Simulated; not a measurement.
**Ga16H4N16 slab, Ga16H6N16 slab, H2 in a box: single point and relaxing the atoms**

The task, for Ga16H4N16 slab, Ga16H6N16 slab, H2 in a box: 7 runs in a chain (single point and relaxing the atoms).

Method: DFT PBE+D3(BJ), scalar-relativistic, plane waves, PAW.

## (1) The starting structure

It takes space group Pm (No. 6, monoclinic). The conventional cell has a = 5.185 Å, b = 3.189 Å, c = 25.206 Å, α = 90.00°, β = 90.00°, γ = 90.00°. N (site symmetry m) has 1 H at 1.03 Å as nearest neighbours. Ga (site symmetry m) has 1 H at 1.57 Å and 3 N at 1.97 to 1.99 Å as nearest neighbours. Ga (site symmetry m) is surrounded by 4 N at 1.95 to 1.96 Å. N (site symmetry m) has 4 Ga at 1.95 to 1.97 Å as nearest neighbours. N (site symmetry m) is surrounded by 4 Ga at 1.95 to 1.96 Å. Ga (site symmetry m) is surrounded by 4 N at 1.96 to 1.97 Å. N (site symmetry m) is surrounded by 4 Ga at 1.96 to 1.97 Å. Only part of the 18 independent sites is listed.

Coordinates:

```
CELL_PARAMETERS angstrom
6.37800 0.00000 0.00000
0.00000 5.18500 0.00000
0.00000 0.00000 25.20585
ATOMIC_POSITIONS crystal
N 0.50000 0.13155 0.31807
Ga 0.50000 0.51413 0.31350
Ga 0.25000 0.00000 0.35391
N 0.25000 0.62300 0.35391
N 0.25000 0.12429 0.42707
Ga 0.25000 0.50322 0.42737
Ga 0.00000 0.00112 0.46443
N 0.00000 0.62352 0.46504
N 0.50000 0.12491 0.53835
Ga 0.50000 0.50456 0.53943
Ga 0.25000 0.99820 0.57418
N 0.25000 0.62233 0.57651
N 0.25000 0.12845 0.65033
Ga 0.25000 0.50556 0.65416
Ga 0.00000 0.96964 0.67652
N 0.00000 0.62177 0.68756
H 0.50000 0.05930 0.28016
H 0.50000 0.60806 0.25419
N 0.00000 0.13155 0.31807
Ga 0.00000 0.51413 0.31350
Ga 0.75000 0.00000 0.35391
N 0.75000 0.62300 0.35391
N 0.75000 0.12429 0.42707
Ga 0.75000 0.50322 0.42737
Ga 0.50000 0.00112 0.46443
N 0.50000 0.62352 0.46504
N 0.00000 0.12491 0.53835
Ga 0.00000 0.50456 0.53943
Ga 0.75000 0.99820 0.57418
N 0.75000 0.62233 0.57651
N 0.75000 0.12845 0.65033
Ga 0.75000 0.50556 0.65416
Ga 0.50000 0.96964 0.67652
N 0.50000 0.62177 0.68756
H 0.00000 0.05930 0.28016
H 0.00000 0.60806 0.25419
```

## (2) Single point: Ga16H4N16 slab, no spin

The cell repeats along c, and a dipole correction in the vacuum removes the field between the copies.

The input, input.yaml:

```yaml
crystal:
  lattice:
    - [6.378, 0.0, 0.0]
    - [0.0, 5.185, 0.0]
    - [0.0, 0.0, 25.20585]
  atoms:
    - { symbol: "N", position: [0.5, 0.131548, 0.318073] }
    - { symbol: Ga, position: [0.5, 0.514131, 0.313504] }
    - { symbol: Ga, position: [0.25, 0.0, 0.353909] }
    - { symbol: "N", position: [0.25, 0.623, 0.353909] }
    - { symbol: "N", position: [0.25, 0.12429, 0.427068] }
    - { symbol: Ga, position: [0.25, 0.503218, 0.427373] }
    - { symbol: Ga, position: [0.0, 0.001118, 0.464435] }
    - { symbol: "N", position: [0.0, 0.623516, 0.465044] }
    - { symbol: "N", position: [0.5, 0.124912, 0.538353] }
    - { symbol: Ga, position: [0.5, 0.504564, 0.539431] }
    - { symbol: Ga, position: [0.25, -0.001797, 0.574185] }
    - { symbol: "N", position: [0.25, 0.622328, 0.576507] }
    - { symbol: "N", position: [0.25, 0.128449, 0.650334] }
    - { symbol: Ga, position: [0.25, 0.505557, 0.654163] }
    - { symbol: Ga, position: [0.0, -0.030357, 0.676519] }
    - { symbol: "N", position: [0.0, 0.621767, 0.687564] }
    - { symbol: H, position: [0.5, 0.059301, 0.28016] }
    - { symbol: H, position: [0.5, 0.608057, 0.254193] }
    - { symbol: "N", position: [1.0, 0.131548, 0.318073] }
    - { symbol: Ga, position: [1.0, 0.514131, 0.313504] }
    - { symbol: Ga, position: [0.75, 0.0, 0.353909] }
    - { symbol: "N", position: [0.75, 0.623, 0.353909] }
    - { symbol: "N", position: [0.75, 0.12429, 0.427068] }
    - { symbol: Ga, position: [0.75, 0.503218, 0.427373] }
    - { symbol: Ga, position: [0.5, 0.001118, 0.464435] }
    - { symbol: "N", position: [0.5, 0.623516, 0.465044] }
    - { symbol: "N", position: [1.0, 0.124912, 0.538353] }
    - { symbol: Ga, position: [1.0, 0.504564, 0.539431] }
    - { symbol: Ga, position: [0.75, -0.001797, 0.574185] }
    - { symbol: "N", position: [0.75, 0.622328, 0.576507] }
    - { symbol: "N", position: [0.75, 0.128449, 0.650334] }
    - { symbol: Ga, position: [0.75, 0.505557, 0.654163] }
    - { symbol: Ga, position: [0.5, -0.030357, 0.676519] }
    - { symbol: "N", position: [0.5, 0.621767, 0.687564] }
    - { symbol: H, position: [1.0, 0.059301, 0.28016] }
    - { symbol: H, position: [1.0, 0.608057, 0.254193] }
scf:
  occupations: { method: fixed }
output:
  forces: true
hamiltonian:
  xc: pbe
  dispersion: d3bj
kpoints:
  mp_grid: { grid: [4, 4, 1] }
efield:
  axis: 3
  dipole_correction: true
```

Command:

```console
$ dft run input.yaml --threads 8 --pin off --max-ram 15360MiB --backend cpu --events-out ev --progress --plain --runs-dir out
```

The log of the run (excerpt; [...] marks lines left out):

```text
Warning: RAYON_NUM_THREADS=8 ignored (pool sized by the plan → 8); use --threads N
[...]
Pseudopotentials: kind: paw
Pseudopotential: N, paw, valence charge 5, recommended cutoff 420 eV (normal), N.paw
Pseudopotential: Ga, paw, valence charge 13, recommended cutoff 420 eV (normal), Ga.paw
Pseudopotential: H, paw, valence charge 1, recommended cutoff 420 eV (normal), H.paw
Functional definition: PBE
[...]
Crystal: 36 atoms, lattice volume = 833.556 Å³
Basis set: ecut = 420 eV, 16337 PW (Γ), exchange–correlation on 90×72×360 points (8 copies of the dense FFT grid, shifted against one another)
Bands: 182, of which v1, the nominal top of the filled ones, is band 146 counted from 1 (145 counted from 0)
Symmetry: 4 space group operations
Space group: Pm (ITA 6), of the structure as read, at distance tolerance 9.4e-5 Å
k-points: 9 of 16 (time reversal used)
[...]
SCF iter   1: F=—  HF=-66753.616126 eV  |F-HF|=—  |Δ(HF+E_count)|=         —  Δρ=1.65e-3  dr2=1.01e-1  ethr=1.77e-3  p=-0.088 e·Å  D=-1.90e-2 V/Å  ΔV_dip=0.48 eV  dr2_dipole=1.40e-2  V_vac-E_F(+/−)=5.47/4.99 eV  ⟨swp⟩=5.2  Hψ=5534  notcnv=0  defer=303
[...]
density mixer auto → msr1: gapped (density of states about μ 0.03 of a free-electron gas's, 152 screened modes)
[...]
SCF iter   9: F=-66753.609669 eV  HF=-66753.609669 eV  |F-HF|=5.22e-9  |Δ(HF+E_count)|=   6.57e-8  Δρ=9.82e-7  dr2=6.81e-9  ethr=3.42e-11  p=-0.042 e·Å  D=-9.16e-3 V/Å  ΔV_dip=0.23 eV  dr2_dipole=1.87e-10  V_vac-E_F(+/−)=5.70/5.47 eV  ⟨swp⟩=23.9  Hψ=9974  notcnv=0
[...]
SCF converged after 9 iterations
Free energy (F): -66753.609669 eV
[...]
E sigma→0 (E₀):  -66753.609669 eV
Fermi energy:    1.270119 eV
Dipole field:    D = -0.009173 V/Å  (p = -0.042257 e·Å, saw-weighted, corrected)
Work function:   Φ+ = 5.7043 eV   Φ− = 5.4731 eV
Levels:          The Fermi level and band energies are counted from a zero that moves with the ramp; work functions are not
[...]
--- Forces (eV/Å), atoms counted from 1 ---
  atom   1  N     -0.00000000     0.00268081     0.04595141
  atom   2  Ga     0.00000000    -0.00030007     0.09287575
  atom   3  Ga     0.00000000    -0.11879900     0.18106429
  atom   4  N      0.00000000     0.11634711    -0.07210988
  atom   5  N      0.00000000    -0.00052135     0.00831864
  atom   6  Ga     0.00000000     0.00000006     0.02628837
  atom   7  Ga     0.00000000    -0.00343402     0.00879120
  atom   8  N     -0.00000000     0.00379109     0.00299627
[...]
--- Band table (eV; the first three rows and the last of 9) ---
[...]
```

It took 27 s on 8 threads of Intel Xeon Platinum 8259CL at 2.50GHz (Skylake/Cascade Lake), shared host; peak memory 4.2 GiB.

## (3) Single point: Ga16H6N16 slab

The input, input.yaml:

```yaml
crystal:
  lattice:
    - [6.378, 0.0, 0.0]
    - [0.0, 5.185, 0.0]
    - [0.0, 0.0, 25.20585]
  atoms:
    - { symbol: "N", position: [0.5, 0.131487946, 0.3180229986] }
    - { symbol: Ga, position: [0.5, 0.5140530376, 0.3134750068] }
    - { symbol: Ga, position: [0.25, 0.0, 0.3539089933] }
    - { symbol: "N", position: [0.25, 0.623, 0.3539089933] }
    - { symbol: "N", position: [0.2504150204, 0.1240929605, 0.4270589962] }
    - { symbol: Ga, position: [0.250338037, 0.5028889103, 0.4272679953] }
    - { symbol: Ga, position: [0.0, 0.0013490839, 0.4643199892] }
    - { symbol: "N", position: [0.0, 0.623704918, 0.4647519921] }
    - { symbol: "N", position: [0.5, 0.1239029894, 0.5388900196] }
    - { symbol: Ga, position: [0.5, 0.5034250723, 0.539226013] }
    - { symbol: Ga, position: [0.2470710254, 0.0006489875, 0.5753400104] }
    - { symbol: "N", position: [0.2483330198, 0.6231359691, 0.5763120069] }
    - { symbol: "N", position: [0.2458720602, 0.1259220829, 0.6500479849] }
    - { symbol: Ga, position: [0.255820947, 0.5028339441, 0.6513599819] }
    - { symbol: Ga, position: [0.0, 0.0079510125, 0.6915370043] }
    - { symbol: "N", position: [0.0, 0.6293969142, 0.6855869967] }
    - { symbol: H, position: [0.5, 0.059372999, 0.2801000165] }
    - { symbol: H, position: [0.5, 0.6080499518, 0.2541690124] }
    - { symbol: "N", position: [1.0, 0.1315099325, 0.3180790174] }
    - { symbol: Ga, position: [1.0, 0.5140260366, 0.313525987] }
    - { symbol: Ga, position: [0.75, 0.0, 0.3539089933] }
    - { symbol: "N", position: [0.75, 0.623, 0.3539089933] }
    - { symbol: "N", position: [0.7495849796, 0.1240929605, 0.4270589962] }
    - { symbol: Ga, position: [0.749661963, 0.5028889103, 0.4272679953] }
    - { symbol: Ga, position: [0.5, 0.0017259402, 0.4649759877] }
    - { symbol: "N", position: [0.5, 0.6236059788, 0.4652200184] }
    - { symbol: "N", position: [1.0, 0.1247299904, 0.5379450009] }
    - { symbol: Ga, position: [1.0, 0.5032779171, 0.5386209947] }
    - { symbol: Ga, position: [0.7529289746, 0.0006489875, 0.5753400104] }
    - { symbol: "N", position: [0.7516669802, 0.6231359691, 0.5763120069] }
    - { symbol: "N", position: [0.7541279398, 0.1259220829, 0.6500479849] }
    - { symbol: Ga, position: [0.744179053, 0.5028339441, 0.6513599819] }
    - { symbol: Ga, position: [0.5, -0.0254759884, 0.6751060171] }
    - { symbol: "N", position: [0.5, 0.6245269045, 0.6868480135] }
    - { symbol: H, position: [1.0, 0.059331919, 0.2801600025] }
    - { symbol: H, position: [1.0, 0.6080069431, 0.2542199926] }
    - { symbol: H, position: [0.0, 0.1071890068, 0.7503629911] }
    - { symbol: H, position: [0.0, 1.5586339441, 0.723619993] }
scf:
  occupations: { method: fixed }
output:
  forces: true
hamiltonian:
  xc: pbe
  dispersion: d3bj
kpoints:
  mp_grid: { grid: [4, 4, 1] }
efield:
  axis: 3
  dipole_correction: true
```

Command:

```console
$ dft run input.yaml --threads 8 --pin off --max-ram 15360MiB --backend cpu --events-out ev --progress --plain --runs-dir out
```

The log of the run (excerpt; [...] marks lines left out):

```text
Warning: RAYON_NUM_THREADS=8 ignored (pool sized by the plan → 8); use --threads N
[...]
Pseudopotentials: kind: paw
Pseudopotential: N, paw, valence charge 5, recommended cutoff 420 eV (normal), N.paw
Pseudopotential: Ga, paw, valence charge 13, recommended cutoff 420 eV (normal), Ga.paw
Pseudopotential: H, paw, valence charge 1, recommended cutoff 420 eV (normal), H.paw
Functional definition: PBE
[...]
Crystal: 38 atoms, lattice volume = 833.556 Å³
Basis set: ecut = 420 eV, 16337 PW (Γ), exchange–correlation on 90×72×360 points (8 copies of the dense FFT grid, shifted against one another)
Bands: 185, of which v1, the nominal top of the filled ones, is band 147 counted from 1 (146 counted from 0)
Symmetry: 2 space group operations
Space group: Pm (ITA 6), of the structure as read, at distance tolerance 9.4e-5 Å
k-points: 9 of 16 (time reversal used)
[...]
SCF converged after 8 iterations
Free energy (F): -66787.299945 eV
[...]
E sigma→0 (E₀):  -66787.299945 eV
Fermi energy:    1.233757 eV
Dipole field:    D = -0.003948 V/Å  (p = -0.018187 e·Å, saw-weighted, corrected)
Work function:   Φ+ = 5.7018 eV   Φ− = 5.6023 eV
Levels:          The Fermi level and band energies are counted from a zero that moves with the ramp; work functions are not
[...]
--- Forces (eV/Å), atoms counted from 1 ---
  atom   1  N      0.00000000     0.00068442     0.04473523
  atom   2  Ga     0.00000000     0.00043586     0.08860095
  atom   3  Ga     0.02395921    -0.11512951     0.19061634
  atom   4  N      0.01421143     0.11448401    -0.08130976
  atom   5  N      0.00028347     0.00127539     0.00844247
  atom   6  Ga    -0.00014265    -0.00122829     0.03000437
  atom   7  Ga     0.00000000    -0.00178976     0.01042353
  atom   8  N      0.00000000     0.00071594     0.00371350
[...]
--- Band table (eV; the first three rows and the last of 9) ---
[...]
```

Run time: 27 s. Hardware: 8 threads of Intel Xeon Platinum 8259CL at 2.50GHz (Skylake/Cascade Lake), shared host; peak memory 4.3 GiB.

## (4) Single point

The input, input.yaml:

```yaml
crystal:
  lattice:
    - [6.378, 0.0, 0.0]
    - [0.0, 5.185, 0.0]
    - [0.0, 0.0, 25.20585]
  atoms:
    - { symbol: "N", position: [0.4999976482, 0.1315180328, 0.3180355751] }
    - { symbol: Ga, position: [0.4999982753, 0.5140622951, 0.3134818703] }
    - { symbol: Ga, position: [0.25, 0.0, 0.3539089933] }
    - { symbol: "N", position: [0.25, 0.623, 0.3539089933] }
    - { symbol: "N", position: [0.2501801505, 0.1242819672, 0.4270069448] }
    - { symbol: Ga, position: [0.2501596112, 0.5030763742, 0.4273050105] }
    - { symbol: Ga, position: [-6.19316e-05, 0.0014563163, 0.4643150697] }
    - { symbol: "N", position: [-5.70712e-05, 0.6238030858, 0.4648655372] }
    - { symbol: "N", position: [0.4998921292, 0.1242973963, 0.5384961824] }
    - { symbol: Ga, position: [0.499883349, 0.5037122469, 0.5394583004] }
    - { symbol: Ga, position: [0.2481001881, -0.0002840887, 0.5747996993] }
    - { symbol: "N", position: [0.2481360928, 0.6223591128, 0.5766914823] }
    - { symbol: "N", position: [0.2465388837, 0.1216487946, 0.6497734455] }
    - { symbol: Ga, position: [0.2520396676, 0.5022682739, 0.6526478972] }
    - { symbol: Ga, position: [-0.0001437755, -0.0124011572, 0.6884053503] }
    - { symbol: "N", position: [-0.0001759172, 0.598734812, 0.6920634297] }
    - { symbol: H, position: [0.5000004704, 0.059371649, 0.280116957] }
    - { symbol: H, position: [0.5000105049, 0.6080086789, 0.2541731384] }
    - { symbol: "N", position: [0.9999979617, 0.1315311475, 0.318068742] }
    - { symbol: Ga, position: [0.9999981185, 0.5140349084, 0.3135166638] }
    - { symbol: Ga, position: [0.75, 0.0, 0.3539089933] }
    - { symbol: "N", position: [0.75, 0.623, 0.3539089933] }
    - { symbol: "N", position: [0.749708059, 0.1242833173, 0.4270060323] }
    - { symbol: Ga, position: [0.7497380056, 0.5030757956, 0.4273048915] }
    - { symbol: Ga, position: [0.4999418313, 0.0016819672, 0.464687642] }
    - { symbol: "N", position: [0.4999430856, 0.6236918033, 0.4652555657] }
    - { symbol: "N", position: [0.9998899341, 0.1248069431, 0.5379683288] }
    - { symbol: Ga, position: [0.9998969897, 0.5035907425, 0.5388846637] }
    - { symbol: Ga, position: [0.7516787394, -0.0002773385, 0.5748010878] }
    - { symbol: "N", position: [0.7516343681, 0.6223569913, 0.5766893003] }
    - { symbol: "N", position: [0.7531832863, 0.1216437801, 0.6497769367] }
    - { symbol: Ga, position: [0.7476404829, 0.5022759884, 0.6526396055] }
    - { symbol: Ga, position: [0.499855127, -0.0289876567, 0.6753448108] }
    - { symbol: "N", position: [0.4998433678, 0.6214887175, 0.6868723729] }
    - { symbol: H, position: [1.0000009407, 0.0593413693, 0.2801543293] }
    - { symbol: H, position: [1.0000106616, 0.6080086789, 0.2542080112] }
    - { symbol: H, position: [-0.0001608655, 0.1881218901, 0.7439432513] }
    - { symbol: H, position: [-0.0002074318, 1.4191893925, 0.7248619666] }
scf:
  occupations: { method: fixed }
output:
  forces: true
hamiltonian:
  xc: pbe
  dispersion: d3bj
kpoints:
  mp_grid: { grid: [4, 4, 1] }
efield:
  axis: 3
  dipole_correction: true
```

Command:

```console
$ dft run input.yaml --threads 8 --pin off --max-ram 15360MiB --backend cpu --events-out ev --progress --plain --runs-dir out
```

The log of the run (excerpt; [...] marks lines left out):

```text
Warning: RAYON_NUM_THREADS=8 ignored (pool sized by the plan → 8); use --threads N
[...]
Pseudopotentials: kind: paw
Pseudopotential: N, paw, valence charge 5, recommended cutoff 420 eV (normal), N.paw
Pseudopotential: Ga, paw, valence charge 13, recommended cutoff 420 eV (normal), Ga.paw
Pseudopotential: H, paw, valence charge 1, recommended cutoff 420 eV (normal), H.paw
Functional definition: PBE
[...]
Crystal: 38 atoms, lattice volume = 833.556 Å³
Basis set: ecut = 420 eV, 16337 PW (Γ), exchange–correlation on 90×72×360 points (8 copies of the dense FFT grid, shifted against one another)
Bands: 185, of which v1, the nominal top of the filled ones, is band 147 counted from 1 (146 counted from 0)
Symmetry: 1 space group operations
Space group: P1 (ITA 1), of the structure as read, at distance tolerance 9.4e-5 Å
k-points: 10 of 16 (time reversal used)
[...]
SCF converged after 8 iterations
Free energy (F): -66786.107145 eV
[...]
E sigma→0 (E₀):  -66786.107145 eV
Fermi energy:    1.195304 eV
Dipole field:    D = -0.011967 V/Å  (p = -0.055125 e·Å, saw-weighted, corrected)
Work function:   Φ+ = 5.8902 eV   Φ− = 5.5885 eV
Levels:          The Fermi level and band energies are counted from a zero that moves with the ramp; work functions are not
[...]
--- Forces (eV/Å), atoms counted from 1 ---
  atom   1  N      0.00009117    -0.00048940     0.04407715
  atom   2  Ga     0.00010079    -0.00141809     0.08937964
  atom   3  Ga     0.01266385    -0.11139244     0.17577370
  atom   4  N      0.01256829     0.11777360    -0.07236289
  atom   5  N      0.00140835    -0.00059117     0.00311417
  atom   6  Ga    -0.00003529    -0.00643119     0.03232964
  atom   7  Ga     0.00010927     0.00387210     0.01431885
  atom   8  N      0.00016649    -0.00078491     0.00696964
[...]
--- Band table (eV; the first three rows and the last of 10) ---
[...]
```

Wall time 30 s (8 threads of Intel Xeon Platinum 8259CL at 2.50GHz (Skylake/Cascade Lake), shared host); peak memory 4.7 GiB.

[end of part 1 of 2]
